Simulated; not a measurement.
Debugging energies of removing a hydrogen of CH5FOSSi, SMILES OC(F)[SiH2]S (the Python package of the program (0.2.0)).

The script, `bde_ch5fossi.py`:
```python
'''Cost of removing each kind of hydrogen from CH5FOSSi, fragments frozen.'''

import dft
from ase import Atoms


def energy(molecule, charge=0, unpaired=0):
    calc = molecule.calculation().basis(gaussian='cc-pVDZ').functional('b3lyp')
    if charge:
        calc = calc.charge(charge)
    if unpaired:
        calc = calc.spin('collinear', total=unpaired)
    report = calc.run(threads=1, backend='cpu').report
    if report['published_state_doubts']:
        print('  doubts:', report['published_state_doubts'])
    return report['free_energy_ev']

def without(molecule, index):
    rest = dft.Crystal.molecule()
    for i, site in enumerate(molecule.cartesian_sites):
        if i != index:
            rest = rest.atom(site.symbol, site.position_ang)
    return rest

atoms = Atoms(['O', 'C', 'F', 'Si', 'S', 'H', 'H', 'H', 'H', 'H'], positions=[
    (-0.962, 0.6549, 1.4948),
    (0.224, 0.3173, 0.8918),
    (0.6681, 1.4747, 0.326),
    (0.3014, -1.0024, -0.4182),
    (-0.9665, -0.4113, -2.1204),
    (-1.1235, 1.6423, 1.204),
    (0.9355, 0.0497, 1.7077),
    (1.6424, -1.2474, -0.9284),
    (-0.3058, -2.2865, 0.1386),
    (-0.3304, 0.7576, -2.2929),
])
system = dft.Crystal.molecule_from_ase(atoms)

whole = energy(system, 0)
hydrogen = energy(dft.Crystal.molecule().atom('Xx', (0, 0, 0)), 0, 1)
print(f'E(molecule) = {whole:.5f} eV, E(H) = {hydrogen:.5f} eV')
for index in [5, 6, 8]:
    radical = energy(without(system, index), 0, 1)
    print(f'H{index}: homolysis {(radical + hydrogen - whole):.3f} eV')
    anion = energy(without(system, index), -1)
    print(f'H{index}: loss of a proton {(anion - whole):.3f} eV')
```

```console
$ python bde_ch5fossi.py
Traceback (most recent call last):
  File "bde_ch5fossi.py", line 40, in <module>
    hydrogen = energy(dft.Crystal.molecule().atom('Xx', (0, 0, 0)), 0, 1)
                      ~~~~~~~~~~~~~~~~~~~~~~~~~~~~~~^^^^^^^^^^^^^^^^^
  ...
dft.errors.InputError: .atom('Xx', …): `Xx` is not an element symbol (H … Og, case-exact)
```
(Library frames cut from the traceback.)

Find the fault and give the corrected script.

The fault: the element symbol isn't valid. The change:

```diff
--- before
+++ after
@@ -39,3 +39,3 @@
 whole = energy(system, 0)
-hydrogen = energy(dft.Crystal.molecule().atom('Xx', (0, 0, 0)), 0, 1)
+hydrogen = energy(dft.Crystal.molecule().atom('H', (0, 0, 0)), 0, 1)
 print(f'E(molecule) = {whole:.5f} eV, E(H) = {hydrogen:.5f} eV')
```

After the fix:

```console
$ python bde_ch5fossi.py
E(molecule) = -24596.38086 eV, E(H) = -13.63992 eV
H5: homolysis 4.112 eV
H5: loss of a proton 16.192 eV
H6: homolysis 3.865 eV
H6: loss of a proton 17.564 eV
H8: homolysis 4.057 eV
H8: loss of a proton 16.767 eV
```

Caveats:
- Total energies depend on the basis set; only differences at equal settings carry meaning.
- The geometry is a force-field or estimated start, not a minimum of this method, and the basis set is short of its limit. All parts are taken at fixed geometry, without zero-point energy.
- b3lyp holds the VWN-RPA fit, as in Gaussian; the form of ORCA and Turbomole is b3lyp5.
- Anions want diffuse functions, which this basis lacks.
- Hardware and time: 47 s on 1 thread of Arm Neoverse V1, with other jobs on the host, peak memory 0.35 GiB.
